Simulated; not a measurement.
# Mn4Ga: from a guess to a relaxed structure, part 2 of 3

Where does this trial cell of Mn4Ga go when cell and atoms are let free?

DFT PBE, scalar-relativistic, plane waves, PAW. The steps go on from the part before.

### Step 4. Relaxation on the finer mesh

The end of the coarse run is made exact in the group found at a tolerance of 0.06 Å and reduced to its primitive cell.

input.yaml reads:

```yaml
crystal:
  lattice:
    - [3.6473775886, 0.0, 0.0]
    - [-1.8236887943, 3.1587216489, 0.0]
    - [0.0, 0.0, 8.222471162]
  atoms:
    - { symbol: Mn, position: [0.3333333333, 0.6666666667, 0.0], spin: -0.24 }
    - { symbol: Mn, position: [0.6666666667, 0.3333333333, 0.0], spin: -0.24 }
    - { symbol: Mn, position: [0.0, 0.0, 0.1921495776], spin: 3.82 }
    - { symbol: Mn, position: [0.0, 0.0, 0.8078504224], spin: 3.82 }
    - { symbol: Ga, position: [0.0, 0.0, 0.5] }
basis:
  ecutwfc: 420
kpoints:
  mp_grid: { grid: [12, 12, 6] }
hamiltonian:
  xc: pbe
scf:
  occupations: { method: gaussian, width: 0.1 }
output:
  forces: true
  stress: true
  eigenvalues: true
  populations: true
  write_density: true
  write_potential: true
  elf: true
  volumetric_format: npy
magnetization:
  spin_polarized: true
relax:
  adjacent_minimum: "off"
  f_tol: 0.01
  max_steps: 80
  cell: { stress_tol: 0.05 }
```

Started as:

```bash
$ dft run input.yaml --threads 1 --pin off --max-ram 2560MiB --backend cpu --events-out ev --progress --plain --runs-dir out
```

The program printed:

```text
Warning: RAYON_NUM_THREADS=1 ignored (pool sized by the plan → 1); use --threads N
Engine: dft, x86_64-unknown-linux-gnu
Pseudopotentials: kind: paw
Pseudopotential: Mn, paw, valence charge 15, recommended cutoff 420 eV (normal), Mn.paw
Pseudopotential: Ga, paw, valence charge 13, recommended cutoff 420 eV (normal), Ga.paw
Functional definition: PBE
  parameter kappa = 0.804
  parameter beta = 0.06672455060314922
  exchange = pbe_x(kappa = kappa, mu = beta*pi^2/3)
  correlation = pbe_c(beta = beta)
Crystal: 5 atoms, lattice volume = 94.732 Å³
Basis set: ecut = 420 eV, 1803 PW (Γ), exchange–correlation on 50×50×120 points (8 copies of the dense FFT grid, shifted against one another)
Bands: 49, of which v1, the nominal top of the filled ones, is band 37 counted from 1 (36 counted from 0)
Symmetry: 24 space group operations
Space group: P6/mmm (ITA 191), of the structure as read, at distance tolerance 4.6e-5 Å
Magnetic group: BNS 191.233 (UNI 1463), of the structure as read, at distance tolerance 4.6e-5 Å
k-points: 76 of 864
Non-local potential: Mn, projectors of the file, l = 0: 3, l = 1: 2, l = 2: 3, l = 3: 1
Non-local potential: Ga, projectors of the file, l = 0: 2, l = 1: 2, l = 2: 3, l = 3: 1
PAW form: soft (Blöchl's): semilocal exchange-correlation on the pseudo side does not see the compensation charge
PAW one-centre angular grid: Mn, 590 points (default); XC on 64 Gauss nodes
PAW one-centre angular grid: Ga, 590 points (default); XC on 64 Gauss nodes
Initial density: superposition of atomic densities (chi_scale 0.1, normalization cell)
Starting moments: Σ|m| = 8.12 μB on 4 of 5 sites
Initial wavefunctions: pseudopotential atomic-orbital guess
Functional: x = pbe(κ = 0.804, μ = 0.2195149727645171), c = pbe(β = 0.06672455060314922)
SCF iter   1: F=—  HF=-19372.272746 eV  |F-HF|=—  |Δ(HF+E_count)|=         —  Δρ=3.29e-2 (↑2.64e-2 ↓3.29e-2)  dr2=1.49e1  dr2_m=6.88e-2  M=6.979 μB ∫|m|=7.973 μB  β_m=0.30  ethr=3.10e-3  ⟨swp⟩=6.2  Hψ=26196  notcnv=0  defer=4
Mixer restart at iter 1: flushing history
preconditioner: auto → Kerker (q_TF=auto, 2.612 Å⁻¹)  [metal: Δε(μ)=0.004 eV  Ē_g=7.613 eV  σ=0.100 eV  W_gap=0.02  n_scr=36 (ndim 8)  ℏωp=24.4 eV  f_vac=0.011  D(μ)=4.63/eV (n_scr^D=36)]
spin=Collinear: Kerker preconditioning applied to the charge; magnetization (m = ρ↑ − ρ↓) channel mixes plain (no charge-response kernel on spin).
SCF iter   2: F=—  HF=-19372.945444 eV  |F-HF|=—  |Δ(HF+E_count)|=   6.73e-1  Δρ=2.35e-2 (↑2.11e-2 ↓2.35e-2)  dr2=1.56e1  dr2_m=4.53e-2  M=7.038 μB ∫|m|=8.117 μB  β_m=0.65  ethr=3.10e-3  ⟨swp⟩=2.0  Hψ=9921  notcnv=0  defer=446
SCF iter   3: F=—  HF=-19375.149398 eV  |F-HF|=—  |Δ(HF+E_count)|=    2.20e0  Δρ=1.91e-2 (↑1.91e-2 ↓1.88e-2)  dr2=1.22e1  dr2_m=2.17e-2  M=7.072 μB ∫|m|=8.239 μB  β_m=0.65  ethr=3.10e-3  ⟨swp⟩=2.1  Hψ=9865  notcnv=0  defer=520
SCF iter   4: F=—  HF=-19374.470739 eV  |F-HF|=—  |Δ(HF+E_count)|=   6.79e-1  Δρ=1.67e-2 (↑1.67e-2 ↓9.41e-3)  dr2=4.03e-1  dr2_m=4.25e-2  M=6.640 μB ∫|m|=8.306 μB  β_m=0.76  ethr=3.10e-3  ⟨swp⟩=2.8  Hψ=12860  notcnv=0  defer=483
SCF iter   5: F=—  HF=-19374.526802 eV  |F-HF|=—  |Δ(HF+E_count)|=   5.61e-2  Δρ=1.29e-2 (↑1.29e-2 ↓1.19e-2)  dr2=7.25e-1  dr2_m=5.51e-3  M=6.539 μB ∫|m|=8.404 μB  β_m=0.72  ethr=5.53e-4  ⟨swp⟩=2.6  Hψ=15033  notcnv=0  defer=457
SCF iter   6: F=—  HF=-19374.671677 eV  |F-HF|=—  |Δ(HF+E_count)|=   1.45e-1  Δρ=6.21e-3 (↑6.21e-3 ↓4.64e-3)  dr2=1.06e-1  dr2_m=6.33e-3  M=6.490 μB ∫|m|=8.369 μB  β_m=0.84  ethr=5.53e-4  ⟨swp⟩=2.8  Hψ=11786  notcnv=0  defer=455
SCF iter   7: F=—  HF=-19374.673853 eV  |F-HF|=—  |Δ(HF+E_count)|=         —  Δρ=3.24e-3 (↑3.24e-3 ↓3.11e-3)  dr2=5.48e-2  dr2_m=2.08e-4  M=6.477 μB ∫|m|=8.384 μB  β_m=0.84  ethr=1.46e-4  ⟨swp⟩=2.0  Hψ=12110  notcnv=0  defer=480
Mixer restart at iter 7: flushing history
SCF iter   8: F=—  HF=-19374.687227 eV  |F-HF|=—  |Δ(HF+E_count)|=   1.34e-2  Δρ=2.18e-3 (↑1.86e-3 ↓2.18e-3)  dr2=1.33e-2  dr2_m=5.12e-5  M=6.475 μB ∫|m|=8.377 μB  β_m=0.70  ethr=7.50e-5  ⟨swp⟩=2.0  Hψ=13562  notcnv=0  defer=487
SCF iter   9: F=—  HF=-19374.682129 eV  |F-HF|=—  |Δ(HF+E_count)|=   5.10e-3  Δρ=1.47e-3 (↑1.07e-3 ↓1.47e-3)  dr2=1.86e-2  dr2_m=5.18e-5  M=6.476 μB ∫|m|=8.392 μB  β_m=0.69  ethr=1.82e-5  ⟨swp⟩=2.0  Hψ=13406  notcnv=0  defer=486
SCF iter  10: F=—  HF=-19374.681234 eV  |F-HF|=—  |Δ(HF+E_count)|=   8.94e-4  Δρ=7.00e-4 (↑7.00e-4 ↓2.92e-4)  dr2=2.42e-3  dr2_m=8.25e-5  M=6.473 μB ∫|m|=8.403 μB  β_m=0.64  ethr=1.82e-5  ⟨swp⟩=1.9  Hψ=8795  notcnv=0  defer=485
SCF iter  11: F=—  HF=-19374.680945 eV  |F-HF|=—  |Δ(HF+E_count)|=   2.90e-4  Δρ=5.38e-4 (↑5.38e-4 ↓4.64e-4)  dr2=7.28e-4  dr2_m=4.45e-5  M=6.462 μB ∫|m|=8.399 μB  β_m=0.61  ethr=3.31e-6  ⟨swp⟩=2.0  Hψ=10928  notcnv=0  defer=483
SCF iter  12: F=—  HF=-19374.681030 eV  |F-HF|=—  |Δ(HF+E_count)|=   8.49e-5  Δρ=2.82e-4 (↑2.54e-4 ↓2.82e-4)  dr2=2.88e-4  dr2_m=6.78e-6  M=6.463 μB ∫|m|=8.400 μB  β_m=0.80  ethr=9.98e-7  ⟨swp⟩=1.9  Hψ=8272  notcnv=0  defer=483
SCF iter  13: F=—  HF=-19374.681045 eV  |F-HF|=—  |Δ(HF+E_count)|=   1.48e-5  Δρ=1.16e-4 (↑1.04e-4 ↓1.16e-4)  dr2=5.40e-5  dr2_m=4.39e-7  M=6.462 μB ∫|m|=8.402 μB  β_m=0.81  ethr=3.95e-7  ⟨swp⟩=2.1  Hψ=9639  notcnv=0  defer=483
SCF iter  14: F=—  HF=-19374.681005 eV  |F-HF|=—  |Δ(HF+E_count)|=   3.98e-5  Δρ=4.05e-5 (↑4.05e-5 ↓3.05e-5)  dr2=1.55e-6  dr2_m=5.98e-7  M=6.463 μB ∫|m|=8.403 μB  β_m=0.72  ethr=7.40e-8  ⟨swp⟩=2.0  Hψ=10617  notcnv=0  defer=480
SCF iter  15: F=—  HF=-19374.681003 eV  |F-HF|=—  |Δ(HF+E_count)|=   1.41e-6  Δρ=2.45e-5 (↑2.45e-5 ↓9.75e-6)  dr2=1.35e-6  dr2_m=1.05e-7  M=6.463 μB ∫|m|=8.403 μB  β_m=0.85  ethr=2.13e-9  ⟨swp⟩=2.0  Hψ=10518  notcnv=0  defer=480
SCF iter  16: F=—  HF=-19374.681004 eV  |F-HF|=—  |Δ(HF+E_count)|=   3.85e-7  Δρ=1.26e-5 (↑1.26e-5 ↓8.37e-6)  dr2=6.16e-7  dr2_m=1.30e-8  M=6.463 μB ∫|m|=8.403 μB  β_m=0.93  ethr=1.85e-9  ⟨swp⟩=1.1  Hψ=7474  notcnv=0  defer=480
SCF iter  17: F=—  HF=-19374.681004 eV  |F-HF|=—  |Δ(HF+E_count)|=   2.34e-8  Δρ=3.19e-6 (↑2.52e-6 ↓3.19e-6)  dr2=4.02e-8  dr2_m=9.01e-10  M=6.463 μB ∫|m|=8.403 μB  β_m=0.96  ethr=8.44e-10  ⟨swp⟩=2.0  Hψ=9452  notcnv=0  defer=480
SCF iter  18: F=-19374.681004 eV  HF=-19374.681004 eV  |F-HF|=5.70e-8  |Δ(HF+E_count)|=   1.98e-9  Δρ=3.98e-6 (↑3.98e-6 ↓3.86e-6)  dr2=5.80e-8  dr2_m=3.42e-10  M=6.463 μB ∫|m|=8.403 μB  ethr=5.51e-11  ⟨swp⟩=12.1  Hψ=47642  notcnv=0
SCF 1 converged in 18 iterations: F = -19374.681004 eV  dr2 = 5.80e-8
relax step   1: F+E_penalty+E_count = -19374.68100361 eV  Δ(F+E_penalty+E_count) = +0.000e0 eV  max|allowed force component| = 3.047e-3 eV/Å  Δτ_max = 0.0000 Å  P = +0.096 GPa  Ω = 94.732 Å³  (18 SCF iters, dr2 threshold 1.00e-7 eV, accepted)
[... 16 lines left out ...]
relax step   2: F+E_penalty+E_count = -19374.68111288 eV  Δ(F+E_penalty+E_count) = -1.093e-4 eV  max|allowed force component| = 4.818e-3 eV/Å  Δτ_max = 0.0004 Å  P = +0.036 GPa  Ω = 94.821 Å³  energy of the carried Pulay correction = -2.092e-5 eV  (8 SCF iters, dr2 threshold 1.48e-7 eV, accepted)
[... 17 lines left out ...]
relax step   3: F+E_penalty+E_count = -19374.68117518 eV  Δ(F+E_penalty+E_count) = -6.229e-5 eV  max|allowed force component| = 3.527e-4 eV/Å  Δτ_max = 0.0021 Å  P = +0.000 GPa  Ω = 94.867 Å³  energy of the carried Pulay correction = -3.038e-5 eV  (11 SCF iters, dr2 threshold 3.74e-8 eV, accepted)
[... 13 lines left out ...]
relax step   4: F+E_penalty+E_count = -19374.68120269 eV  Δ(F+E_penalty+E_count) = -2.751e-5 eV  max|allowed force component| = 3.777e-4 eV/Å  Δτ_max = 0.0000 Å  P = +0.000 GPa  Ω = 94.867 Å³  stress off target by 7.90e-4 GPa  SCF on the basis re-selected at this cell (its energy is not comparable with the rows above)  (8 SCF iters)
basis re-selected at this cell: Δ(F+E_penalty+E_count) = -2.751e-5 eV, ΔP = +0.000 GPa vs the last step (what re-selecting the basis moved, of the pressure what is left beyond the Pulay correction that the steps carried, after the strain that the cell walked since its last selection, with what the two solves' SCF thresholds leave and, on support functions, any second-order correction that the steps lacked; it is no measure of the basis error at this ecutwfc). This SCF's stress stands 7.90e-4 GPa from its target on what of the cell is left free (relax.cell.stress_tol is 5.00e-2 GPa) and its largest allowed force component is 3.78e-4 eV/Å (relax.f_tol is 1.00e-2 eV/Å): within both
SCF converged after 8 iterations
Magnetization: 6.4849 μB (39.7424 up, 33.2576 down)
Absolute magnetization: 8.4282 μB (∫|ρ↑−ρ↓|, with the PAW one-centre terms)
Spin contamination: 1.0310 ħ² per cell (⟨S²⟩ above its minimum at these occupations)
Per-site moments (μB) at R_I (Å): [(-0.22603597033961012, 0.8680406542365345), (-0.22603597033961043, 0.8680406542365345), (3.477030733164695, 1.0460778304264657), (3.477030733164694, 1.0460778304264657), (-0.10870205769649842, 1.0460778304264657)]
Free energy (F): -19374.681203 eV
Harris-Foulkes:  -19374.681203 eV  (|F-HF|=3.64e-11)
Internal energy: -19374.654978 eV  (E = F + TS)
E sigma→0 (E₀):  -19374.668090 eV
Entropy (-TS):   -0.026225 eV (-5.245 meV/atom)
Fermi energy:    10.044269 eV
--- Per-component energies (eV) ---
  E_band       = -1269.695128
  E_kinetic    = 1333.167383
  E_local      = -14930.632312  (includes V_loc(G=0)·N_el)
  E_nonlocal   = 1392.937984
  E_hartree    = 6586.663349
  E_xc         = -522.010307
  E_vxc        = -637.141372  (∫ρ·V_xc dr)
  E_paw        = -7186.411038  (= ΣΔE_a)
  E_vpaw       = -1601.352621  (= ΣTr[D̂ρ^β])
  E_aug_tail   = -0.000189  (compensation charges beyond the density's cutoff)
  E_ewald      = -6048.369849
  E_smearing   = -0.026225  (= −TS)
  E_closure    = -0.000000  (closes the sum)
  Σ components = -19374.681203   (vs F -19374.681203, Δ=0.00e0)
--- Forces (eV/Å), atoms counted from 1 ---
  atom   1  Mn    -0.00000000    -0.00000000     0.00000000
  atom   2  Mn    -0.00000000     0.00000000    -0.00000000
  atom   3  Mn    -0.00000000     0.00000000    -0.00037769
  atom   4  Mn     0.00000000     0.00000000     0.00037769
  atom   5  Ga     0.00000000     0.00000000     0.00000000
  max |Σ_I F_I| component: 1.67e-16 eV/Å
--- Stress (GPa, compression-positive) ---
        0.000094       0.000000      -0.000000
        0.000000       0.000094       0.000000
       -0.000000       0.000000       0.000790
  P = ⅓ Tr σ = 0.0003 GPa (0.003 kbar)
--- Band table (eV; the first three rows and the last of 152) ---
  k-point 0 ↑: bands = ["-70.9500", "-70.9484", "-69.0862", "-68.6416", "-39.7566", "-39.7566", "-39.7530", "-39.7530", "-39.5597", "-39.5505", "-38.2316", "-38.2316", "-37.7634", "-37.4563", "-37.1464", "-37.1464", "-4.6024", "-4.6024", "-4.5392", "-4.4948", "-4.4948", "2.5936", "4.0787", "5.8555", "6.2521", "6.7005", "6.7005", "6.8472", "6.8472", "7.5036", "7.5036", "7.5841", "7.8549", "7.8549", "9.3028", "9.3028", "9.4451", "9.5216", "9.5216", "9.9316", "9.9316", "11.0340", "11.0340", "11.1625", "12.3524", "14.4818", "16.2979", "16.2979", "20.0657"]
[... 3 lines left out ...]
--- Relaxed structure (3 steps of the walk, 3 accepted, 1 SCFs on fresh bases) ---
  F+E_penalty+E_count = -19374.68120269 eV   max|allowed force component| = 3.777e-4 eV/Å   (the final SCF, on the basis selected at the relaxed cell)
  cell:  # Å, volume = 94.8670 Å³
    - [3.6448254937527427, -1.6436844785162947e-33, -3.300210242020997e-33]
    - [-1.8224127468763713, 3.156511469951035, 1.6528853407647982e-33]
    - [-7.439833931222722e-33, 7.237192540099924e-36, 8.245766837120279]
  atoms:
    - { symbol: Mn, position: [0.3333333333333333, 0.6666666666666667, -1.3185843417683706e-21] }
    - { symbol: Mn, position: [0.6666666666666667, 0.3333333333333333, -1.31858434176837e-21] }
    - { symbol: Mn, position: [3.060007887135133e-34, -2.108608628631732e-35, 0.19245477034796257] }
    - { symbol: Mn, position: [-2.67873266961949e-34, -1.981584012449098e-35, 0.8075452296520375] }
    - { symbol: Ga, position: [6.925896188384119e-36, 2.2102283215778367e-35, 0.5] }
--- Löwdin populations: 5 sites ---
  site symbol       q [e]    m [muB]
     0     Mn     14.9707    -0.3715
     1     Mn     14.9707    -0.3715
     2     Mn     14.4579     3.8150
     3     Mn     14.4579     3.8150
     4     Ga     13.4835    -0.4212
  spilling = 0.009029 (of n_electrons = 73.000000)
```

Run time: 4.2 min. Hardware: 1 thread of Intel Xeon at 2.70GHz, shared host; peak memory 0.81 GiB.

Relaxation path:

| step | energy from step 1 (eV/cell) | largest force component (eV/Å) | pressure (GPa) | volume (Å³) |
| --- | --- | --- | --- | --- |
| 1 | 0.0000 | 0.0030 | 0.10 | 94.73 |
| 2 | -0.0001 | 0.0048 | 0.04 | 94.82 |
| 3 | -0.0002 | 0.0004 | 0.00 | 94.87 |
| 4 | -0.0002 | 0.0004 | 0.00 | 94.87 |

Step 1 is the start. Step 4 repeats the geometry before it on a plane-wave basis chosen anew for that cell, so its energy need not be comparable with the rows above.

|  | before | after | change |
| --- | --- | --- | --- |
| a (Å) | 3.647 | 3.645 | -0.1 % |
| b (Å) | 3.647 | 3.645 | -0.1 % |
| c (Å) | 8.222 | 8.246 | +0.3 % |
| volume (Å³/atom) | 18.95 | 18.97 | +0.1 % |
| shortest distance (Å) | 2.106 | 2.104 | -0.1 % |
| space group (0.01 Å) | P6/mmm | P6/mmm | same |

The run keeps the 24 symmetry operations of the start, so it could not have lowered the symmetry.

Site by site:

| atom | moment in the atom's sphere (μB) | Löwdin electrons |
| --- | --- | --- |
| Mn1 | -0.23 | 14.97 |
| Mn2 | -0.23 | 14.97 |
| Mn3 | 3.48 | 14.46 |
| Mn4 | 3.48 | 14.46 |
| Ga5 | -0.11 | 13.48 |

The Löwdin counts miss 0.66 of the 73 electrons, which the atomic orbitals do not span, so they are no charges.

Density in a lattice plane of the grid's cell (edges 3.64 and 8.25 Å, at 0.000 of the third edge), which holds Mn and Ga.

Ten even steps from '0' (0.04 e/Å³) to '9' (52.00 e/Å³):
```
0000000000
0000000000
2100000001
5200000002
1000000000
0000000000
0000000000
0000000000
1000000000
9200000002
1000000000
0000000000
0000000000
0000000000
1000000000
5200000002
2100000001
0000000000
0000000000
0000000000
```
Columns run along the first of these edges and rows up along the second, over one cell in 10 and 20 even steps from the bottom left corner. Atoms in the plane (fractional): Mn at (0.00, 0.19), Mn at (1.00, 0.81), Ga at (0.00, 0.50).

ELF in the same plane.

Ten even steps from '0' (0.06) to '9' (0.89):
```
1133333331
2214444412
8622454226
9831232138
7520111025
2211111112
5553101355
3344202443
0123202321
6022202220
0123202321
3344202443
5553101355
2211111112
7520111025
9831232138
8622454226
2214444412
1133333331
2332222233
```
Columns run along the first of these edges and rows up along the second, over one cell in 10 and 20 even steps from the bottom left corner. Atoms in the plane (fractional): Mn at (0.00, 0.19), Mn at (1.00, 0.81), Ga at (0.00, 0.50).

Both are smooth fields of the valence electrons: close to the nuclei they are not physical.

Spin density (up less down) in a lattice plane of the grid's cell (edges 3.64 and 8.25 Å, at 0.000 of the third edge), which holds Mn and Ga.

Values in e/Å³, 12 rows by 6 columns:
```
 0.20  0.07  0.00 -0.01  0.00  0.07
 5.46  0.85  0.05  0.00  0.05  0.85
 1.96  0.42  0.04  0.01  0.04  0.42
 0.01  0.01  0.00  0.00  0.00  0.01
-0.03 -0.03 -0.01 -0.01 -0.01 -0.03
 0.05 -0.01 -0.01 -0.01 -0.01 -0.01
-0.03 -0.03 -0.01 -0.01 -0.01 -0.03
 0.01  0.01  0.00  0.00  0.00  0.01
 1.96  0.42  0.04  0.01  0.04  0.42
 5.46  0.85  0.05  0.00  0.05  0.85
 0.20  0.07  0.00 -0.01  0.00  0.07
 0.01 -0.01 -0.02  0.01 -0.02 -0.01
```
Columns run along the first of these edges and rows up along the second, over one cell in 6 and 12 even steps from the bottom left corner. Atoms in the plane (fractional): Mn at (0.00, 0.19), Mn at (1.00, 0.81), Ga at (0.00, 0.50).

Maxima of ELF outside the ion cores: 0.56 between the atoms, 1.3 Å from Ga.

[end of part 2 of 3]
